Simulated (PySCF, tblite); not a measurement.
# C2H9BrGeSi: geometry, infrared bands and NMR shifts

What infrared bands and NMR shifts should C2H9BrGeSi (`C[SiH](C)[GeH2][Br]`) show?

Computed with tblite 0.8.0 and PySCF 2.14.0, with density-fitted response routines of our own, on a single molecule in the gas phase. Atoms are numbered from 0 throughout.

## 1. The starting structure

14 atoms, charge 0, multiplicity 1; geometry from: force field or distance geometry start.

Bonds of the start (Å): C0–Si1 1.85, Si1–C2 1.86, Si1–Ge3 2.32, Ge3–Br4 2.32, C0–H5 1.11, C0–H6 1.10, C0–H7 1.12, Si1–H8 1.48, C2–H9 1.11, C2–H10 1.11, C2–H11 1.12, Ge3–H12 1.56, Ge3–H13 1.54.

## 2. Relaxing the molecule with GFN2-xTB

The job: settings as JSON, then the geometry in Å.

```
{"job": {"kind": "relax", "xc": "GFN2-xTB", "basis": "xTB"}, "charge": 0, "multiplicity": 1}
C      0.269000     1.766800     0.233700
Si     0.284200    -0.051100     0.592200
C      1.577900    -1.004500    -0.338100
Ge    -1.772800    -0.836500    -0.147700
Br    -2.706800     0.783900    -1.517500
H      0.509700     2.367800     1.135000
H      0.898600     2.066000    -0.616400
H     -0.763200     2.118600    -0.040400
H      0.465700    -0.329900     2.029500
H      1.247200    -1.241700    -1.372800
H      2.576500    -0.526600    -0.323400
H      1.692600    -1.998200     0.160600
H     -2.664700    -0.967300     1.122400
H     -1.614600    -2.147900    -0.939400
```

Launch:

```console
$ OMP_NUM_THREADS=1 python probes_run.py task.json out
```

The driver reads the jobs from task.json and runs them one after another.

Output:

```text
step      E/eV     max force
  0    -452.81851    2.059
  1    -452.93556    0.676
  2    -452.97860    0.615
  3    -453.02936    0.641
  4    -453.09972    0.770
  5    -453.14633    0.587
  6    -453.17026    0.395
  7    -453.18856    0.409
  8    -453.20576    0.406
  9    -453.21867    0.263
 10    -453.22601    0.170
 11    -453.22947    0.149
 12    -453.23223    0.144
 13    -453.23519    0.123
 14    -453.23778    0.150
 15    -453.23991    0.134
 16    -453.24168    0.108
 17    -453.24319    0.112
 18    -453.24477    0.104
 19    -453.24677    0.135
 20    -453.24920    0.177
 21    -453.25155    0.144
 22    -453.25326    0.102
 23    -453.25433    0.078
 24    -453.25504    0.086
 25    -453.25562    0.076
 26    -453.25617    0.077
 27    -453.25680    0.077
 28    -453.25755    0.104
 29    -453.25844    0.118
 30    -453.25938    0.089
 31    -453.26025    0.110
 32    -453.26089    0.087
 33    -453.26131    0.046
 34    -453.26165    0.044
 35    -453.26205    0.064
 36    -453.26256    0.073
 37    -453.26304    0.055
 38    -453.26333    0.035
 39    -453.26347    0.027
 40    -453.26359    0.032
 41    -453.26374    0.038
 42    -453.26395    0.040
 43    -453.26420    0.046
 44    -453.26443    0.047
 45    -453.26466    0.046
 46    -453.26491    0.052
 47    -453.26526    0.055
 48    -453.26567    0.059
 49    -453.26603    0.051
 50    -453.26632    0.046
 51    -453.26662    0.044
 52    -453.26698    0.051
 53    -453.26754    0.066
 54    -453.26839    0.084
 55    -453.26945    0.078
 56    -453.27077    0.099
 57    -453.27254    0.135
 58    -453.27484    0.169
 59    -453.23416    0.825
 60    -453.27659    0.116
 61    -453.27746    0.080
 62    -453.27868    0.124
 63    -453.27939    0.036
 64    -453.27968    0.041
 65    -453.28030    0.105
 66    -453.28087    0.056
 67    -453.28172    0.041
 68    -453.28260    0.053
 69    -453.28292    0.041
 70    -453.28308    0.029
 71    -453.28318    0.029
 72    -453.28335    0.035
 73    -453.28353    0.040
 74    -453.28387    0.055
 75    -453.28437    0.059
 76    -453.28477    0.058
 77    -453.28511    0.049
 78    -453.28531    0.077
 79    -453.28575    0.039
 80    -453.28617    0.044
 81    -453.28662    0.048
 82    -453.28707    0.058
 83    -453.28771    0.061
 84    -453.28878    0.056
 85    -453.28922    0.096
 86    -453.28811    0.173
 87    -453.28975    0.047
 88    -453.28993    0.031
 89    -453.29007    0.059
 90    -453.29033    0.029
 91    -453.29047    0.030
 92    -453.29110    0.050
 93    -453.29140    0.052
 94    -453.29201    0.079
 95    -453.29269    0.065
 96    -453.29361    0.077
 97    -453.29413    0.055
 98    -453.29433    0.047
 99    -453.29458    0.051
100    -453.29493    0.044
101    -453.29548    0.044
102    -453.29584    0.057
103    -453.29623    0.070
104    -453.29653    0.054
105    -453.29689    0.052
106    -453.29714    0.037
107    -453.29728    0.050
108    -453.29738    0.026
109    -453.29751    0.022
110    -453.29768    0.025
111    -453.29784    0.018
112    -453.29790    0.015
113    -453.29793    0.015
114    -453.29796    0.015
115    -453.29799    0.023
116    -453.29807    0.036
117    -453.29816    0.040
118    -453.29826    0.031
119    -453.29832    0.020
120    -453.29836    0.013
121    -453.29840    0.011
122    -453.29843    0.008
```

Relaxation path: (not every step is listed)

```tsv
step	energy from step 0 (eV)	largest force (eV/Å)
0	0.0000	2.0591
1	-0.1171	0.6759
2	-0.1601	0.6147
3	-0.2108	0.6411
4	-0.2812	0.7696
5	-0.3278	0.5868
6	-0.3517	0.3954
7	-0.3700	0.4091
8	-0.3872	0.4063
18	-0.4263	0.1040
28	-0.4390	0.1036
38	-0.4448	0.0349
48	-0.4472	0.0590
58	-0.4563	0.1689
68	-0.4641	0.0534
78	-0.4668	0.0766
88	-0.4714	0.0312
98	-0.4758	0.0470
108	-0.4789	0.0262
117	-0.4796	0.0401
118	-0.4798	0.0310
119	-0.4798	0.0200
120	-0.4798	0.0134
121	-0.4799	0.0110
122	-0.4799	0.0083
```

Distances of close pairs at the start and the end, largest changes first:

```tsv
bond	before (Å)	after (Å)	change (Å)
Si1–Ge3	2.323	2.391	+0.068
C0–Si1	1.853	1.898	+0.045
Si1–C2	1.857	1.898	+0.041
C0–H7	1.124	1.087	-0.037
C2–H11	1.118	1.087	-0.031
Ge3–H12	1.557	1.531	-0.027
C2–H9	1.112	1.088	-0.024
C0–H5	1.110	1.086	-0.024
```

The next job starts from the end point, and lists it.

## 3. Vibrational analysis with GFN2-xTB

The job: settings as JSON, then the geometry in Å.

```
{"job": {"kind": "ir", "xc": "GFN2-xTB", "basis": "xTB"}, "charge": 0, "multiplicity": 1}
C      0.331773     1.828034     0.169148
Si     0.274833    -0.011563     0.631412
C      1.668688    -0.986313    -0.210199
Ge    -1.803863    -0.905559    -0.140835
Br    -2.975420     0.633035    -1.398693
H      1.243373     2.301578     0.521039
H      0.280600     1.963860    -0.909375
H     -0.509368     2.365212     0.601080
H      0.297101    -0.198843     2.089117
H      1.621726    -0.885641    -1.292359
H      2.644399    -0.635194     0.111872
H      1.605131    -2.045665     0.025355
H     -2.877009    -1.316253     0.870583
H     -1.802640    -2.107162    -1.090312
```

Output:

```text
mode    cm-1     km/mol
  1       6.0      1.02
  2      60.9      2.81
  3     108.7      0.40
  4     117.7      1.11
  5     125.6      0.37
  6     152.3      6.99
  7     184.8      6.93
  8     262.4     18.91
  9     290.0     22.12
 10     331.6      6.38
 11     582.9     56.72
 12     602.7    223.34
 13     621.4    169.98
 14     665.3    354.21
 15     695.9     23.84
 16     758.5      3.09
 17     791.6      0.94
 18     821.8    144.25
 19     826.4     75.35
 20     829.4    508.18
 21     870.3     85.78
 22    1365.8     19.56
 23    1368.6     10.24
 24    1463.4      3.74
 25    1468.6      4.00
 26    1473.0      1.27
 27    1478.8      2.40
 28    1736.0    428.12
 29    1817.2    554.97
 30    2195.0    347.73
 31    3015.5      9.93
 32    3019.9     35.10
 33    3024.9     24.57
 34    3028.4      6.22
 35    3039.3      1.75
 36    3042.9     42.45
```

Hardware: 1 thread of Arm Neoverse N1, shared host.

The strongest bands and the atoms that carry them (share of the mass-weighted mode):

```tsv
cm⁻¹	km/mol	atoms
603	223.3	H8 51 %, H13 34 %
621	170.0	H12 53 %, H8 28 %, H13 16 %
665	354.2	H13 46 %, H12 36 %
822	144.2	Si1 24 %, H7 18 %, H11 14 %, C0 11 %
829	508.2	H13 16 %, H12 16 %, H10 14 %, H5 14 %
1736	428.1	H13 52 %, H12 47 %
1817	555.0	H12 52 %, H13 47 %
2195	347.7	H8 97 %
```

## 4. Nuclear shieldings: PBE0/pcSseg-1

Settings changed since step 3:

```diff
@@ -1,2 +1,2 @@
-{"job": {"kind": "ir", "xc": "GFN2-xTB", "basis": "xTB"}, "charge": 0, "multiplicity": 1}
+{"job": {"kind": "nmr", "xc": "PBE0", "basis": "pcSseg-1"}, "charge": 0, "multiplicity": 1}
 C      0.331773     1.828034     0.169148
```

With the program's defaults for keys left out, this is: GIAO PBE0/pcSseg-1 NMR shielding, non-relativistic, gas phase.

Output:

```text
coarse grid: 53768 points
cycle   1  E = -5020.9514630123  dE = -1.770e+00  |g| = 1.143e+00  |ddm| = 3.440e+00
cycle   2  E = -5020.9155388708  dE =  3.592e-02  |g| = 1.019e+00  |ddm| = 1.123e+00
cycle   3  E = -5021.0396494259  dE = -1.241e-01  |g| = 1.984e-01  |ddm| = 8.014e-01
cycle   4  E = -5021.0454294699  dE = -5.780e-03  |g| = 4.023e-02  |ddm| = 1.743e-01
cycle   5  E = -5021.0455924084  dE = -1.629e-04  |g| = 6.536e-03  |ddm| = 3.644e-02
cycle   6  E = -5021.0456023496  dE = -9.941e-06  |g| = 1.630e-03  |ddm| = 9.754e-03
final grid: 108808 points
cycle   7  E = -5021.0455924764  dE =  1.977e-07  |g| = 1.974e-03  |ddm| = 3.917e-03
cycle   8  E = -5021.0455920787  dE =  3.976e-07  |g| = 2.423e-03  |ddm| = 4.080e-03
cycle   9  E = -5021.0455934043  dE = -1.326e-06  |g| = 8.389e-05  |ddm| = 2.172e-03
cycle  10  E = -5021.0455934057  dE = -1.379e-09  |g| = 1.837e-05  |ddm| = 9.570e-05
cycle  11  E = -5021.0455934057  dE = -4.184e-11  |g| = 2.158e-06  |ddm| = 1.561e-05
converged SCF energy = -5021.0455934057

GIAO shielding tensors (ppm)
atom      isotropic    diamagn.    paramagn.     s11        s22        s33       span
  0 C      190.934     253.027     -62.093    186.033    191.303    195.466      9.434
  1 Si     384.423     879.575    -495.151    349.668    378.403    425.199     75.531
  2 C      190.360     253.113     -62.754    186.161    190.660    194.258      8.098
  3 Ge    1458.074    2755.900   -1297.825   1303.574   1428.849   1641.800    338.225
  4 Br    2924.757    3124.727    -199.970   2787.943   2953.258   3033.069    245.126
  5 H       31.258      29.510       1.748     26.076     27.970     39.726     13.651
  6 H       31.139      31.044       0.095     26.521     30.238     36.657     10.136
  7 H       31.196      29.963       1.234     25.672     30.008     37.909     12.236
  8 H       27.170      28.765      -1.594     23.909     24.836     32.766      8.857
  9 H       31.301      31.125       0.176     26.626     29.953     37.325     10.698
 10 H       31.258      29.499       1.759     26.096     28.128     39.550     13.453
 11 H       31.445      29.959       1.486     26.332     29.030     38.974     12.642
 12 H       26.197      28.112      -1.915     18.131     22.413     38.047     19.916
 13 H       26.313      28.588      -2.275     18.627     22.634     37.678     19.051
```

It took 56 s on 1 thread of Arm Neoverse N1, shared host; peak memory 0.9 GiB.

The references, computed at this level on geometries of the same kind, shield at (ppm): 1H TMS 31.72, 13C TMS 186.9, 29Si TMS 349.2, 73Ge GeMe4 1331, 79Br HBr 2622. Their shielding less the atom's gives the shift. The references are single molecules in the gas phase. Atoms listed in one row are averaged.

```tsv
atoms	environment	σ (ppm)	δ (ppm)
C0, C2	methyl carbon bonded to Si	190.6	-3.7
H12, H13	hydrogen on a germanium bonded to Br, Si	26.26	5.46
H8	hydrogen on a silicon bonded to 2 C, Ge	27.17	4.55
H5, H6, H7, H9, H10, H11	hydrogen on a methyl carbon bonded to Si	31.27	0.45
Si1	silicon bonded to 2 C, Ge, H	384.4	-35.3
Ge3	germanium bonded to Br, Si, 2 H	1458	-127
Br4	bromine bonded to Ge	2925	-303
```

Charges from the same density, by scheme (e):

```tsv
atoms	Mulliken	IAO	Hirshfeld	ESP fit
C0, C2	-0.61	-0.71	-0.21	-0.78
Si1	0.64	0.68	0.31	0.88
Ge3	0.08	0.30	0.23	-0.14
Br4	-0.38	-0.29	-0.17	-0.17
```

Mayer bond orders: C0–Si1 0.98, Si1–C2 0.97, Si1–Ge3 0.84, Ge3–Br4 0.89.

## 5. Outcome

```
                                                               quantity                  value
                              strongest single infrared mode (GFN2-xTB)  1817 cm⁻¹, 555 km/mol
                                           zero-point energy (GFN2-xTB)          60.4 kcal/mol
13C shifts against TMS (PBE0/pcSseg-1, means over atoms taken as alike)               -3.7 ppm
 1H shifts against TMS (PBE0/pcSseg-1, means over atoms taken as alike)   5.46, 4.55, 0.45 ppm
                                29Si shifts against TMS (PBE0/pcSseg-1)              -35.3 ppm
                              73Ge shifts against GeMe4 (PBE0/pcSseg-1)               -127 ppm
                                79Br shifts against HBr (PBE0/pcSseg-1)               -303 ppm
```

In words: Relaxing lowered the energy by 0.480 eV in 122 steps; the close pair that moved most is Si1–Ge3, from 2.323 to 2.391 Å. All 36 modes are real, so the xTB geometry is a minimum. The strongest single mode, at 1817 cm⁻¹, moves mainly H12 and H13. Unscaled tight-binding wavenumbers are off by several per cent, some by more. Its intensities can rank the bands wrongly. At PBE0/pcSseg-1: Shielding is most anisotropic at Ge3 (span 338 ppm, paramagnetic term -1298 ppm). Spin-orbit coupling is left out, which matters for shieldings and couplings at and beside the heavy atoms.
